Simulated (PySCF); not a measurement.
**C7H9F: runs on many settings**

Which settings matter for C7H9F (`C=C1C[C@@H](CF)C1=C`), and how do bad ones show?

Computed with PySCF 2.14.0, with density-fitted response routines of our own, on a single molecule in the gas phase. Atoms are numbered from 0 throughout.

## 1. The molecule as given

17 atoms, charge 0, multiplicity 1; geometry from: GFN2-xTB.

Bonds of the start (Å): C0–C1 1.32, C1–C2 1.51, C2–C3 1.55, C3–C4 1.52, C4–F5 1.38, C3–C6 1.52, C6–C7 1.32, C6–C1 1.46, C0–H8 1.08, C0–H9 1.08, C2–H10 1.09, C2–H11 1.09, C3–H12 1.09, C4–H13 1.10, C4–H14 1.10, C7–H15 1.08, C7–H16 1.08.

## 2. NMR shieldings: PBE0/pcSseg-1

Job settings and geometry (Å):

```
{"job": {"kind": "nmr", "xc": "PBE0", "basis": "pcSseg-1"}, "charge": 0, "multiplicity": 1}
C      2.468159     0.481839     0.405375
C      1.230270     0.132254     0.096315
C      0.589945    -1.149273    -0.380766
C     -0.779501    -0.427705    -0.359376
C     -1.788775    -0.956571     0.644427
F     -2.335111    -2.141486     0.209025
C     -0.059093     0.824574     0.098483
C     -0.459347     2.051953     0.386424
H      2.703851     1.476893     0.742168
H      3.286453    -0.214544     0.332772
H      0.672932    -1.985260     0.312177
H      0.914524    -1.478218    -1.366237
H     -1.257555    -0.342388    -1.337817
H     -1.319133    -1.159643     1.612901
H     -2.619933    -0.255234     0.774168
H      0.237971     2.809015     0.701515
H     -1.492656     2.345825     0.311814
```

With the program's defaults for keys left out, this is: GIAO PBE0/pcSseg-1 NMR shielding, non-relativistic, gas phase.

On the command line:

```sh
OMP_NUM_THREADS=1 python probes_run.py task.json out
```

This one command runs all jobs of the session in turn.

Log:

```text
coarse grid: 14272 points
cycle   1  E = -371.3469340114  dE =  1.131e+00  |g| = 5.309e-01  |ddm| = 3.943e+00
cycle   2  E = -371.3329047120  dE =  1.403e-02  |g| = 6.534e-01  |ddm| = 9.479e-01
cycle   3  E = -371.4043096939  dE = -7.140e-02  |g| = 7.754e-02  |ddm| = 5.221e-01
cycle   4  E = -371.4053353653  dE = -1.026e-03  |g| = 2.771e-02  |ddm| = 8.939e-02
cycle   5  E = -371.4054961332  dE = -1.608e-04  |g| = 9.396e-03  |ddm| = 3.638e-02
cycle   6  E = -371.4055134607  dE = -1.733e-05  |g| = 3.956e-03  |ddm| = 1.093e-02
cycle   7  E = -371.4055172386  dE = -3.778e-06  |g| = 4.105e-04  |ddm| = 3.185e-03
final grid: 138408 points
cycle   8  E = -371.4616523782  dE = -4.437e-05  |g| = 8.152e-03  |ddm| = 4.395e-02
cycle   9  E = -371.4616465365  dE =  5.842e-06  |g| = 9.888e-03  |ddm| = 1.751e-02
cycle  10  E = -371.4616687613  dE = -2.222e-05  |g| = 1.983e-03  |ddm| = 1.023e-02
cycle  11  E = -371.4616695860  dE = -8.247e-07  |g| = 2.991e-04  |ddm| = 1.652e-03
cycle  12  E = -371.4616696028  dE = -1.680e-08  |g| = 1.633e-04  |ddm| = 3.421e-04
cycle  13  E = -371.4616696078  dE = -5.028e-09  |g| = 1.523e-05  |ddm| = 1.349e-04
cycle  14  E = -371.4616696079  dE = -4.536e-11  |g| = 5.585e-06  |ddm| = 2.299e-05
converged SCF energy = -371.4616696079

GIAO shielding tensors (ppm)
atom      isotropic    diamagn.    paramagn.     s11        s22        s33       span
  0 C       73.658     254.908    -181.250    -32.968     83.617    170.326    203.294
  1 C       33.674     259.586    -225.913    -77.155     38.241    139.935    217.090
  2 C      151.436     249.478     -98.042    138.857    148.653    166.798     27.941
  3 C      143.938     248.209    -104.271    129.190    145.638    156.988     27.798
  4 C       96.646     243.179    -146.533     61.768     81.250    146.920     85.152
  5 F      418.289     469.909     -51.621    381.681    413.414    459.771     78.089
  6 C       32.882     260.310    -227.428    -76.431     39.015    136.061    212.492
  7 C       74.882     255.969    -181.087    -31.197     82.758    173.086    204.284
  8 H       25.943      31.054      -5.111     23.250     24.782     29.797      6.547
  9 H       26.432      29.920      -3.487     23.498     25.383     30.416      6.919
 10 H       29.120      30.315      -1.195     25.611     28.628     33.121      7.511
 11 H       28.715      29.950      -1.235     25.435     27.237     33.472      8.037
 12 H       28.464      31.010      -2.547     26.046     27.117     32.229      6.183
 13 H       27.230      29.492      -2.262     23.603     28.179     29.907      6.303
 14 H       26.882      29.436      -2.554     22.371     28.349     29.928      7.557
 15 H       26.026      31.100      -5.075     23.698     24.774     29.606      5.908
 16 H       26.581      31.456      -4.876     23.490     25.336     30.917      7.427
```

It took 25 s on 1 thread of Intel Xeon Platinum 8488C, shared host; peak memory 0.82 GiB.

Shifts follow as δ = σ(reference) − σ, with reference shieldings (ppm) from runs at the same level and on the same kind of geometry: 1H TMS 31.72, 13C TMS 186.9, 19F CFCl3 170.9. The references are single molecules in the gas phase, so shifts against H2O, NH3, PH3, H3PO4 or CFCl3 are not on the usual liquid scales and can be off by tens of ppm.

```
atoms                         environment  σ (ppm)  δ (ppm)  δ scaled to CDCl3
   C6     fully substituted alkene carbon     32.9    154.0              148.4
   C1     fully substituted alkene carbon     33.7    153.3              147.7
   C0                terminal =CH2 carbon     73.7    113.3              108.6
   C7                terminal =CH2 carbon     74.9    112.0              107.4
   C4                 sp3 CH2 bonded to F     96.6     90.3               86.2
   C3                      allylic sp3 CH    143.9     43.0               40.0
   C2                     allylic sp3 CH2    151.4     35.5               32.7
   H8  hydrogen on a terminal =CH2 carbon    25.94     5.77               5.55
  H15  hydrogen on a terminal =CH2 carbon    26.03     5.69               5.47
   H9  hydrogen on a terminal =CH2 carbon    26.43     5.28               5.09
  H16  hydrogen on a terminal =CH2 carbon    26.58     5.14               4.95
  H14  hydrogen on an sp3 CH2 bonded to F    26.88     4.83               4.66
  H13  hydrogen on an sp3 CH2 bonded to F    27.23     4.49               4.34
  H12       hydrogen on an allylic sp3 CH    28.46     3.25               3.17
  H11      hydrogen on an allylic sp3 CH2    28.71     3.00               2.94
  H10      hydrogen on an allylic sp3 CH2    29.12     2.60               2.55
   F5           fluorine on an sp3 carbon    418.3   -247.3                  –
```

The scaled column applies a straight-line fit of computed shieldings to shifts measured in CDCl3; 19F shifts take a fit of their own (root-mean-square error 0.16 ppm for H, 1.9 ppm for C).

Charges from the same density, by scheme (e):

```
atoms  Mulliken    IAO  Hirshfeld  ESP fit
   C0     -0.04  -0.33      -0.10    -0.64
   C1     -0.34   0.01       0.00     0.36
   C2     -0.02  -0.28      -0.07    -0.50
   C3     -0.34  -0.14      -0.03     0.20
   C4      0.27   0.05       0.02    -0.05
   F5     -0.34  -0.33      -0.13    -0.23
   C6     -0.24   0.00       0.00    -0.13
   C7     -0.02  -0.33      -0.10    -0.48
```

Mayer bond orders: C0–C1 2.01, C1–C2 1.05, C2–C3 1.03, C3–C4 1.01, C4–F5 0.89, C3–C6 0.96, C6–C7 2.00, C6–C1 0.99.

Ring of atoms C1, C2, C3, C6: NICS(0) 4.2, NICS(1) -1.4, NICS(1)zz 1.7 ppm (means of both faces). The ring holds saturated atoms, so no π current runs round it: these values come from its σ bonds, any local π bonds and neighbouring rings, and say nothing of aromaticity.

## 3. Ultraviolet spectrum: PBE0/def2-SVPD

Same as in step 2 but for these lines:

```diff
@@ -1,2 +1,2 @@
-{"job": {"kind": "nmr", "xc": "PBE0", "basis": "pcSseg-1"}, "charge": 0, "multiplicity": 1}
+{"job": {"kind": "uv", "xc": "PBE0", "basis": "def2-SVPD", "nstates": 6, "ntriplets": 2}, "charge": 0, "multiplicity": 1}
 C      2.468159     0.481839     0.405375
```

Level: TDDFT PBE0/def2-SVPD, vertical, gas phase, core orbitals frozen in the response.

Log:

```text
coarse grid: 14272 points
cycle   1  E = -371.1446689132  dE =  1.056e+00  |g| = 4.889e-01  |ddm| = 8.398e+00
cycle   2  E = -371.1287722950  dE =  1.590e-02  |g| = 6.107e-01  |ddm| = 1.956e+00
cycle   3  E = -371.1969043280  dE = -6.813e-02  |g| = 8.084e-02  |ddm| = 8.483e-01
cycle   4  E = -371.1980359453  dE = -1.132e-03  |g| = 2.714e-02  |ddm| = 1.962e-01
cycle   5  E = -371.1982015249  dE = -1.656e-04  |g| = 8.335e-03  |ddm| = 8.896e-02
cycle   6  E = -371.1982147353  dE = -1.321e-05  |g| = 3.960e-03  |ddm| = 3.041e-02
cycle   7  E = -371.1982186022  dE = -3.867e-06  |g| = 4.192e-04  |ddm| = 7.829e-03
final grid: 138408 points
cycle   8  E = -371.2539685808  dE = -4.409e-05  |g| = 7.824e-03  |ddm| = 2.133e-01
cycle   9  E = -371.2539627026  dE =  5.878e-06  |g| = 9.565e-03  |ddm| = 3.977e-02
cycle  10  E = -371.2539839641  dE = -2.126e-05  |g| = 1.908e-03  |ddm| = 2.259e-02
cycle  11  E = -371.2539847591  dE = -7.950e-07  |g| = 2.630e-04  |ddm| = 3.868e-03
cycle  12  E = -371.2539847711  dE = -1.198e-08  |g| = 1.587e-04  |ddm| = 7.179e-04
cycle  13  E = -371.2539847763  dE = -5.242e-09  |g| = 1.641e-05  |ddm| = 3.586e-04
cycle  14  E = -371.2539847764  dE = -5.775e-11  |g| = 5.485e-06  |ddm| = 9.032e-05
converged SCF energy = -371.2539847764

Static polarisability (au): isotropic 84.606, principal 60.608 91.126 102.083

Singlet excitations
state   eV       nm        f      main configurations
  1   5.2166    237.7   0.28692   H->L 0.98
  2   6.3554    195.1   0.00617   H-2->L 0.73, H-3->L 0.17
  3   6.4953    190.9   0.00199   H->L+1 0.83, H-4->L 0.10
  4   6.5480    189.3   0.00041   H-4->L 0.67, H->L+1 0.11, H-3->L 0.10
  5   6.6853    185.5   0.05768   H-1->L 0.65, H-3->L 0.10, H-2->L 0.08
  6   6.8065    182.2   0.03061   H-3->L 0.50, H-1->L 0.20, H-4->L 0.10

Triplet excitations (Tamm-Dancoff, eV): 2.9169 4.8304
```

Run time: 41 s. Hardware: 1 thread of Intel Xeon Platinum 8488C, shared host; peak memory 0.93 GiB.

Frontier orbitals and where they lie:

```
orbital     eV                       atoms
 HOMO−3  -9.46   F5 15 %, C6 13 %, C3 12 %
 HOMO−2  -9.11   C3 18 %, F5 16 %, C4 13 %
 HOMO−1  -8.91   C1 20 %, C6 20 %, C7 13 %
   HOMO  -6.85   C0 26 %, C7 24 %, C1 18 %
   LUMO  -1.32   C7 21 %, C0 20 %, C6 16 %
 LUMO+1   0.78   C7 17 %, C0 12 %, C4 10 %
 LUMO+2   1.26  C7 14 %, C2 12 %, H16 12 %
```

With each of the 6 states as a Gaussian band of 0.4 eV half-width at 1/e, the curve within the window shown has maxima at 237 nm (ε 12,000), 184 nm (ε 3,700) L/(mol cm). Beyond the last state computed it falls off for lack of states. The curve at chosen wavelengths:

(nm, ε (L/mol/cm)): (174, 1494), (178, 2673), (182, 3537), (185, 3671), (189, 3163), (193, 2247), (197, 1370), (200, 892), (204, 555), (208, 605), (212, 1142), (215, 1948), (219, 3619), (223, 5848), (227, 8251), (230, 9838), (234, 11254), (238, 11596), (242, 10870), (245, 9787), (249, 7944), (253, 6002), (257, 4252), (260, 3158), (264, 2027), (268, 1240)

Further results of this job:

```
           property  computed
  dipole moment (D)      1.58
polarisability (Å³)     12.54
 HOMO–LUMO gap (eV)      5.52
      −ε(HOMO) (eV)      6.85
```

## 4. TDDFT and polarisability: PBE0/def2-SVPD

Job settings and geometry (Å):

```
{"job": {"kind": "uv", "xc": "PBE0", "basis": "def2-SVPD", "nstates": 25, "ntriplets": 0, "tda": false, "scf": {"max_cycle": 77}}, "charge": 0, "multiplicity": 2}
C      3.208607     0.626391     0.526988
C      1.599351     0.171930     0.125210
C      0.766929    -1.494055    -0.494996
C     -1.013351    -0.556016    -0.467189
C     -2.325408    -1.243542     0.837755
F     -3.035644    -2.783932     0.271732
C     -0.076821     1.071946     0.128028
C     -0.597151     2.667539     0.502351
H      3.515006     1.919961     0.964818
H      4.272389    -0.278907     0.432604
H      0.874812    -2.580838     0.405830
H      1.188881    -1.921683    -1.776108
H     -1.634822    -0.445104    -1.739162
H     -1.714873    -1.507536     2.096771
H     -3.405913    -0.331804     1.006418
H      0.309362     3.651720     0.911970
H     -1.940453     3.049572     0.405358
```

Method: PBE0/def2-SVPD.

Log:

```text
RuntimeError: Electron number 60 and spin 1 are not consistent
Note mol.spin = 2S = Nalpha - Nbeta, not 2S+1
```

Hardware: 1 thread of Intel Xeon Platinum 8488C, shared host.

**What went wrong.** Charge and multiplicity don't fit the number of electrons: an even count needs an odd multiplicity, and the reverse. Besides, the coordinates were scaled in this input. Cure: mend the charge or the multiplicity, and undo the other change.

[end of part 1 of 2]
